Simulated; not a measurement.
# CO on a two-dimensional sheet of GaP of the honeycomb type: a line through an energy map, part 2 of 4

One line of a two-coordinate grid on CO on a two-dimensional sheet of GaP of the honeycomb type (8 atoms of substrate and one adsorbate in a 2 × 2 cell): height of the CO axis above the plane of Ga1 is varied, at distance C9-O10 = 1.140 Å.

DFT PBE+D3(BJ), scalar-relativistic, plane waves, PAW. Earlier steps stand in the parts before.

**7. The run at (1.140 Å, 2.60 Å)**

input.yaml reads:

```yaml
crystal:
  lattice:
    - [7.7624158061, 0.0, 0.0]
    - [-3.881207903, 6.7224492828, 0.0]
    - [0.0, 0.0, 18.3968054281]
  atoms:
    - { symbol: Ga, position: [0.1666666667, 0.3333333333, 0.2389983112] }
    - { symbol: Ga, position: [0.1666666667, 0.8333333333, 0.2389983112] }
    - { symbol: Ga, position: [0.6666666667, 0.3333333333, 0.2389983112] }
    - { symbol: Ga, position: [0.6666666667, 0.8333333333, 0.2389983112] }
    - { symbol: P, position: [0.3333333333, 0.1666666667, 0.217429054] }
    - { symbol: P, position: [0.3333333333, 0.6666666667, 0.217429054] }
    - { symbol: P, position: [0.8333333333, 0.1666666667, 0.217429054] }
    - { symbol: P, position: [0.8333333333, 0.6666666667, 0.217429054] }
    - { symbol: C, position: [0.4576047378, 0.5423952622, 0.3803271962] }
    - { symbol: O, position: [0.5423952622, 0.4576047378, 0.3803271962] }
basis:
  ecutwfc: 420
kpoints:
  mp_grid: { grid: [6, 6, 1] }
hamiltonian:
  xc: pbe
  pseudopotentials: { kind: paw, paw: { folder: soft_1 } }
  dispersion: d3bj
scf:
  occupations: { method: gaussian, width: 0.05 }
output:
  forces: true
  eigenvalues: true
efield:
  axis: 3
  dipole_correction: true
  ramp_width: 0.04
```

The run is started by

```console
$ dft run input.yaml --threads 1 --pin off --max-ram 3072MiB --backend cpu --events-out ev --progress --plain --runs-dir out
```

What it wrote:

```text
[... 42 lines left out ...]
SCF 1 converged in 11 iterations: F = -18972.415904 eV  dr2 = 2.64e-9
SCF converged after 11 iterations
Free energy (F): -18972.415904 eV
Harris-Foulkes:  -18972.415904 eV  (|F-HF|=5.46e-10)
Internal energy: -18972.415904 eV  (E = F + TS)
E sigma→0 (E₀):  -18972.415904 eV
Fermi energy:    -2.196061 eV
Dipole field:    D = 0.043981 V/Å  (p = 0.233328 e·Å, saw-weighted, corrected)
Work function:   Φ+ = 4.0895 eV   Φ− = 4.8986 eV
Levels:          The Fermi level and band energies are counted from a zero that moves with the ramp; work functions are not
--- Per-component energies (eV) ---
  E_band       = -1069.129466
  E_kinetic    = 959.939625
  E_local      = -32234.301030  (includes V_loc(G=0)·N_el)
  E_nonlocal   = -165.871098
  E_hartree    = 16336.225018
  E_xc         = -654.983714
  E_vxc        = -604.878182  (∫ρ·V_xc dr)
  E_paw        = -10455.584749  (= ΣΔE_a)
  E_vpaw       = -1699.658365  (= ΣTr[D̂ρ^β])
  E_aug_tail   = -0.000061  (compensation charges beyond the density's cutoff)
  E_efield     = 0.005131  (sawtooth field / dipole correction)
  E_vefield    = 3.188613  (∫n·V_field dr)
  E_ewald      = 7243.379917
  E_disp       = -1.224943  (pairwise vdW)
  E_smearing   = -0.000000  (= −TS)
  E_closure    = -0.000000  (closes the sum)
  Σ components = -18972.415904   (vs F -18972.415904, Δ=0.00e0)
--- Forces (eV/Å), atoms counted from 1 ---
  atom   1  Ga    -0.03647849    -0.04839121    -0.09089080
  atom   2  Ga    -0.02633729     0.01520584     0.00107563
  atom   3  Ga     0.02924033    -0.01688191    -0.05632678
  atom   4  Ga     0.02366877     0.05578691    -0.09089080
  atom   5  P     -0.02420932    -0.04685512    -0.07414629
  atom   6  P     -0.00316371     0.00182657    -0.12343358
  atom   7  P      0.00984829    -0.00568591     0.01243843
  atom   8  P      0.02847307     0.04439345    -0.07414629
  atom   9  C      0.08627157    -0.04980892     0.32175504
  atom  10  O     -0.08730590     0.05040608     0.17454705
  max |Σ_I F_I| component: 1.84e-5 eV/Å
--- Band table (eV; the first three rows and the last of 13) ---
  k-point 0: bands = ["-27.2046", "-17.5837", "-17.5528", "-17.5513", "-17.5503", "-17.4661", "-17.4660", "-17.4569", "-17.4539", "-17.4536", "-17.4325", "-17.4251", "-17.4242", "-17.4083", "-17.4066", "-17.4053", "-17.3883", "-17.3873", "-17.3664", "-17.3550", "-17.3540", "-14.1030", "-12.4644", "-12.3909", "-12.3769", "-12.1653", "-9.9598", "-9.8307", "-9.2382", "-9.2335", "-9.1366", "-7.2466", "-5.1679", "-4.9697", "-4.9649", "-4.9603", "-3.5049", "-3.5020", "-3.4911", "-3.4881", "-3.4792", "-1.3291", "-1.3016", "-1.0901", "-0.9655", "-0.5334", "-0.4968", "-0.3323", "0.2477", "0.3180", "1.0511"]
  k-point 1: bands = ["-27.2046", "-17.5800", "-17.5521", "-17.5477", "-17.5474", "-17.4677", "-17.4672", "-17.4585", "-17.4549", "-17.4515", "-17.4335", "-17.4258", "-17.4249", "-17.4078", "-17.4059", "-17.4048", "-17.3892", "-17.3868", "-17.3687", "-17.3571", "-17.3562", "-14.0314", "-12.6087", "-12.4579", "-12.4022", "-12.1738", "-9.9270", "-9.8276", "-9.1351", "-9.0944", "-8.8519", "-7.2446", "-5.2865", "-5.2801", "-5.1440", "-4.8926", "-4.1757", "-3.6820", "-3.6412", "-3.4896", "-3.4754", "-1.1912", "-0.9657", "-0.7968", "-0.7172", "-0.2735", "-0.1816", "0.0082", "0.3463", "0.3861", "1.1357"]
  k-point 2: bands = ["-27.2046", "-17.5708", "-17.5534", "-17.5397", "-17.5394", "-17.4719", "-17.4702", "-17.4622", "-17.4570", "-17.4465", "-17.4356", "-17.4276", "-17.4257", "-17.4067", "-17.4044", "-17.4032", "-17.3914", "-17.3850", "-17.3738", "-17.3626", "-17.3600", "-13.8194", "-13.0411", "-12.4879", "-12.4351", "-12.1827", "-9.8853", "-9.8281", "-8.9012", "-8.8774", "-8.0100", "-7.2416", "-5.8439", "-5.8360", "-5.6622", "-4.7317", "-4.6815", "-4.0794", "-3.9769", "-3.5063", "-3.4817", "-0.9816", "-0.7904", "-0.5402", "-0.2089", "0.0414", "0.2274", "0.6601", "1.1063", "1.1297", "1.3064"]
  k-point 12: bands = ["-27.2046", "-17.5644", "-17.5556", "-17.5363", "-17.5336", "-17.4745", "-17.4727", "-17.4637", "-17.4584", "-17.4442", "-17.4368", "-17.4289", "-17.4250", "-17.4070", "-17.4039", "-17.4005", "-17.3919", "-17.3854", "-17.3767", "-17.3667", "-17.3606", "-13.4901", "-13.4695", "-12.4645", "-12.4417", "-12.2335", "-9.8709", "-9.8231", "-8.7626", "-8.7287", "-7.3556", "-6.8852", "-6.7874", "-6.1162", "-6.0818", "-4.5564", "-4.4289", "-4.3711", "-4.3441", "-3.5056", "-3.4633", "-0.9960", "-0.6571", "-0.2824", "-0.2719", "0.1027", "0.4496", "0.8682", "1.1592", "2.2171", "2.2266"]
```

Wall time 87 s (1 thread of Arm Neoverse V1, shared host); peak memory 1.1 GiB.

This gives gap on the mesh 1.74 eV; ionisation potential 4.96 eV (top face), 5.77 eV (bottom face); electron affinity 3.22 eV (top face), 4.03 eV (bottom face); dipole along +c 0.233 e·Å per cell.

**8. The run at (1.140 Å, 3.00 Å)**

Edit input.yaml of step 7 so:

```diff
@@ -14,4 +14,4 @@
     - { symbol: P, position: [0.8333333333, 0.6666666667, 0.217429054] }
-    - { symbol: C, position: [0.4576047378, 0.5423952622, 0.3803271962] }
-    - { symbol: O, position: [0.5423952622, 0.4576047378, 0.3803271962] }
+    - { symbol: C, position: [0.4576047378, 0.5423952622, 0.4020701016] }
+    - { symbol: O, position: [0.5423952622, 0.4576047378, 0.4020701016] }
 basis:
```

The run is started by

```console
$ dft run input.yaml --threads 1 --pin off --max-ram 3072MiB --backend cpu --events-out ev --progress --plain --runs-dir out
```

What it wrote:

```text
Warning: RAYON_NUM_THREADS=1 ignored (pool sized by the plan → 1); use --threads N
[... 11 set-up lines as earlier in the session ...]
Crystal: 10 atoms, lattice volume = 959.990 Å³
Basis set: ecut = 420 eV, 18751 PW (Γ), exchange–correlation on 108×108×250 points (8 copies of the dense FFT grid, shifted against one another)
Bands: 51, of which v1, the nominal top of the filled ones, is band 41 counted from 1 (40 counted from 0)
[... 2 set-up lines as earlier in the session ...]
k-points: 13 of 36 (time reversal used)
[... 11 set-up lines as earlier in the session ...]
SCF iter   1: F=—  HF=-18975.096309 eV  |F-HF|=—  |Δ(HF+E_count)|=         —  Δρ=2.86e-2  dr2=9.26e0  ethr=3.10e-3  p=0.000 e·Å  D=1.57e-7 V/Å  ΔV_dip=-0.00 eV  dr2_dipole=1.52e-1  V_vac-E_F(+/−)=6.04/6.04 eV  ⟨swp⟩=9.5  Hψ=3261  notcnv=0
efield: sawtooth ramp at fractional position 0.7897 (placed from the atoms, in the widest stretch of the axis that holds none; the zero of the levels goes with the place), width 0.0400; the density the first Hamiltonian is built on has a dipole p = 0.000 e·Å; the dipole correction subtracts the counter field D = 1.57e-7 V/Å, which shifts the + side's vacuum level by -0.00 eV against the − side's; the planar-averaged density in the ramp window peaks in size at 1.5e-6 e/Å³
preconditioner: auto → Resta (q_TF=auto, 1.811 Å⁻¹)  ε∞=1.7  [insulator: Δε(μ)=2.018 eV  Ē_g=12.626 eV  σ=0.050 eV  W_gap=1.00  n_scr=94 (ndim 8)  ℏωp=10.7 eV  f_vac=0.687  D(μ)=0.00/eV (n_scr^D=0)  ε∞_Penn≈1.7  vacuum switching on, ρ_ref=1.2e-2 e/Å³]
SCF iter   2: F=—  HF=-18972.892928 eV  |F-HF|=—  |Δ(HF+E_count)|=    2.20e0  Δρ=1.46e-2  dr2=1.79e0  ethr=3.10e-3  p=0.406 e·Å  D=7.65e-2 V/Å  ΔV_dip=-1.41 eV  dr2_dipole=8.23e-2  V_vac-E_F(+/−)=4.23/5.63 eV  ⟨swp⟩=3.0  Hψ=1510  notcnv=0  defer=25
SCF iter   3: F=—  HF=-18972.621981 eV  |F-HF|=—  |Δ(HF+E_count)|=   2.71e-1  Δρ=7.80e-3  dr2=5.47e-1  ethr=2.18e-3  p=0.144 e·Å  D=2.71e-2 V/Å  ΔV_dip=-0.50 eV  dr2_dipole=1.16e-2  V_vac-E_F(+/−)=4.53/5.03 eV  ⟨swp⟩=3.0  Hψ=1499  notcnv=0  defer=24
SCF iter   4: F=—  HF=-18972.535963 eV  |F-HF|=—  |Δ(HF+E_count)|=   8.60e-2  Δρ=2.94e-3  dr2=6.23e-2  ethr=6.67e-4  p=0.200 e·Å  D=3.77e-2 V/Å  ΔV_dip=-0.69 eV  dr2_dipole=1.56e-3  V_vac-E_F(+/−)=4.23/4.93 eV  ⟨swp⟩=2.7  Hψ=1417  notcnv=0  defer=24
SCF iter   5: F=—  HF=-18972.529360 eV  |F-HF|=—  |Δ(HF+E_count)|=   6.60e-3  Δρ=9.77e-4  dr2=1.08e-2  ethr=7.60e-5  p=0.243 e·Å  D=4.58e-2 V/Å  ΔV_dip=-0.84 eV  dr2_dipole=5.52e-4  V_vac-E_F(+/−)=4.07/4.92 eV  ⟨swp⟩=2.0  Hψ=1278  notcnv=0  defer=24
SCF iter   6: F=—  HF=-18972.528401 eV  |F-HF|=—  |Δ(HF+E_count)|=   9.59e-4  Δρ=2.24e-4  dr2=3.22e-4  ethr=1.32e-5  p=0.229 e·Å  D=4.31e-2 V/Å  ΔV_dip=-0.79 eV  dr2_dipole=8.16e-9  V_vac-E_F(+/−)=4.08/4.88 eV  ⟨swp⟩=2.0  Hψ=1300  notcnv=0  defer=24
SCF iter   7: F=—  HF=-18972.528630 eV  |F-HF|=—  |Δ(HF+E_count)|=   2.29e-4  Δρ=7.27e-5  dr2=4.33e-5  ethr=3.93e-7  p=0.229 e·Å  D=4.32e-2 V/Å  ΔV_dip=-0.80 eV  dr2_dipole=1.14e-6  V_vac-E_F(+/−)=4.08/4.87 eV  ⟨swp⟩=2.0  Hψ=1159  notcnv=0  defer=24
SCF iter   8: F=—  HF=-18972.528563 eV  |F-HF|=—  |Δ(HF+E_count)|=   6.71e-5  Δρ=1.99e-5  dr2=3.29e-6  ethr=5.28e-8  p=0.228 e·Å  D=4.31e-2 V/Å  ΔV_dip=-0.79 eV  dr2_dipole=9.82e-9  V_vac-E_F(+/−)=4.08/4.87 eV  ⟨swp⟩=2.0  Hψ=1159  notcnv=0  defer=24
SCF iter   9: F=—  HF=-18972.528569 eV  |F-HF|=—  |Δ(HF+E_count)|=   5.21e-6  Δρ=6.01e-6  dr2=3.21e-7  ethr=4.02e-9  p=0.228 e·Å  D=4.31e-2 V/Å  ΔV_dip=-0.79 eV  dr2_dipole=1.89e-11  V_vac-E_F(+/−)=4.08/4.87 eV  ⟨swp⟩=2.1  Hψ=1077  notcnv=0  defer=24
SCF iter  10: F=—  HF=-18972.528569 eV  |F-HF|=—  |Δ(HF+E_count)|=   4.01e-7  Δρ=3.39e-6  dr2=1.75e-7  ethr=1.22e-10  p=0.228 e·Å  D=4.31e-2 V/Å  ΔV_dip=-0.79 eV  dr2_dipole=5.65e-10  V_vac-E_F(+/−)=4.08/4.87 eV  ⟨swp⟩=18.4  Hψ=3881  notcnv=0
SCF iter  11: F=-18972.528569 eV  HF=-18972.528569 eV  |F-HF|=3.64e-12  |Δ(HF+E_count)|=   4.71e-8  Δρ=4.61e-7  dr2=3.23e-9  ethr=1.22e-10  p=0.228 e·Å  D=4.31e-2 V/Å  ΔV_dip=-0.79 eV  dr2_dipole=1.76e-10  V_vac-E_F(+/−)=4.08/4.87 eV  ⟨swp⟩=5.4  Hψ=2470  notcnv=0
SCF 1 converged in 11 iterations: F = -18972.528569 eV  dr2 = 3.23e-9
SCF converged after 11 iterations
Free energy (F): -18972.528569 eV
Harris-Foulkes:  -18972.528569 eV  (|F-HF|=3.64e-12)
Internal energy: -18972.528569 eV  (E = F + TS)
E sigma→0 (E₀):  -18972.528569 eV
Fermi energy:    -2.172209 eV
Dipole field:    D = 0.043071 V/Å  (p = 0.228504 e·Å, saw-weighted, corrected)
Work function:   Φ+ = 4.0773 eV   Φ− = 4.8697 eV
Levels:          The Fermi level and band energies are counted from a zero that moves with the ramp; work functions are not
--- Per-component energies (eV) ---
  E_band       = -1068.043007
  E_kinetic    = 958.965842
  E_local      = -31561.716523  (includes V_loc(G=0)·N_el)
  E_nonlocal   = -165.914790
  E_hartree    = 16000.499971
  E_xc         = -654.581035
  E_vxc        = -604.318837  (∫ρ·V_xc dr)
  E_paw        = -10455.593392  (= ΣΔE_a)
  E_vpaw       = -1699.715826  (= ΣTr[D̂ρ^β])
  E_aug_tail   = -0.000052  (compensation charges beyond the density's cutoff)
  E_efield     = 0.004921  (sawtooth field / dipole correction)
  E_vefield    = 3.656567  (∫n·V_field dr)
  E_ewald      = 6906.995010
  E_disp       = -1.188521  (pairwise vdW)
  E_smearing   = -0.000000  (= −TS)
  E_closure    = -0.000000  (closes the sum)
  Σ components = -18972.528569   (vs F -18972.528569, Δ=0.00e0)
--- Forces (eV/Å), atoms counted from 1 ---
  atom   1  Ga    -0.01506410    -0.01411187    -0.03360102
  atom   2  Ga    -0.00916985     0.00529421     0.01377390
  atom   3  Ga     0.01035963    -0.00598113    -0.00826546
  atom   4  Ga     0.00468918     0.02010183    -0.03360102
  atom   5  P     -0.01140585    -0.00510840    -0.01788859
  atom   6  P      0.01566736    -0.00904555    -0.03320763
  atom   7  P      0.00540826    -0.00312246     0.00803971
  atom   8  P     -0.00127892     0.01243196    -0.01788859
  atom   9  C      0.26876176    -0.15516967     0.07548649
  atom  10  O     -0.26795624     0.15470461     0.04711355
  max |Σ_I F_I| component: 3.87e-5 eV/Å
--- Band table (eV; the first three rows and the last of 13) ---
  k-point 0: bands = ["-27.2120", "-17.5661", "-17.5360", "-17.5353", "-17.5349", "-17.4472", "-17.4471", "-17.4453", "-17.4364", "-17.4363", "-17.4133", "-17.4120", "-17.4118", "-17.3897", "-17.3888", "-17.3886", "-17.3737", "-17.3736", "-17.3463", "-17.3438", "-17.3433", "-14.0825", "-12.3910", "-12.3703", "-12.3664", "-12.1822", "-9.8608", "-9.8067", "-9.2246", "-9.2230", "-9.1906", "-7.1769", "-5.2621", "-4.9529", "-4.9510", "-4.9484", "-3.4903", "-3.4885", "-3.4851", "-3.4839", "-3.4811", "-1.2896", "-1.1560", "-1.0513", "-0.9637", "-0.5064", "-0.4770", "-0.3566", "0.1053", "0.1238", "0.9945"]
  k-point 1: bands = ["-27.2120", "-17.5623", "-17.5356", "-17.5318", "-17.5316", "-17.4488", "-17.4483", "-17.4464", "-17.4382", "-17.4339", "-17.4142", "-17.4129", "-17.4126", "-17.3890", "-17.3880", "-17.3878", "-17.3748", "-17.3726", "-17.3487", "-17.3461", "-17.3457", "-14.0109", "-12.5817", "-12.4011", "-12.3856", "-12.1853", "-9.8482", "-9.8060", "-9.1210", "-9.1070", "-8.8601", "-7.1753", "-5.2713", "-5.2669", "-5.2335", "-4.8780", "-4.1632", "-3.6890", "-3.6272", "-3.4850", "-3.4774", "-1.0092", "-0.9145", "-0.7943", "-0.7101", "-0.2874", "-0.1696", "0.0020", "0.1984", "0.2221", "1.0755"]
  k-point 2: bands = ["-27.2120", "-17.5531", "-17.5372", "-17.5236", "-17.5233", "-17.4532", "-17.4522", "-17.4478", "-17.4425", "-17.4278", "-17.4164", "-17.4146", "-17.4145", "-17.3874", "-17.3862", "-17.3858", "-17.3777", "-17.3694", "-17.3550", "-17.3516", "-17.3499", "-13.7985", "-13.0191", "-12.4314", "-12.4178", "-12.1883", "-9.8340", "-9.8063", "-8.8859", "-8.8784", "-7.9992", "-7.1725", "-5.8309", "-5.8283", "-5.6808", "-4.7730", "-4.6668", "-4.1113", "-3.9624", "-3.5008", "-3.4891", "-0.7957", "-0.7292", "-0.5299", "-0.1994", "-0.0380", "0.1099", "0.5420", "1.0962", "1.1427", "1.2202"]
  k-point 12: bands = ["-27.2120", "-17.5444", "-17.5419", "-17.5193", "-17.5182", "-17.4560", "-17.4550", "-17.4474", "-17.4460", "-17.4227", "-17.4188", "-17.4157", "-17.4154", "-17.3867", "-17.3848", "-17.3837", "-17.3802", "-17.3649", "-17.3616", "-17.3547", "-17.3516", "-13.4606", "-13.4536", "-12.4375", "-12.4306", "-12.2013", "-9.8300", "-9.8048", "-8.7460", "-8.7354", "-7.2250", "-6.8732", "-6.8236", "-6.1038", "-6.0954", "-4.5590", "-4.5011", "-4.3469", "-4.3386", "-3.5100", "-3.4857", "-0.7800", "-0.5664", "-0.2758", "-0.2410", "-0.0381", "0.2113", "0.8682", "1.1049", "2.2296", "2.2304"]
```

Wall time 82 s (1 thread of Arm Neoverse V1, shared host); peak memory 1 GiB.

This gives gap on the mesh 1.77 eV; ionisation potential 4.96 eV (top face), 5.75 eV (bottom face); electron affinity 3.19 eV (top face), 3.99 eV (bottom face); dipole along +c 0.229 e·Å per cell.

[end of part 2 of 4]
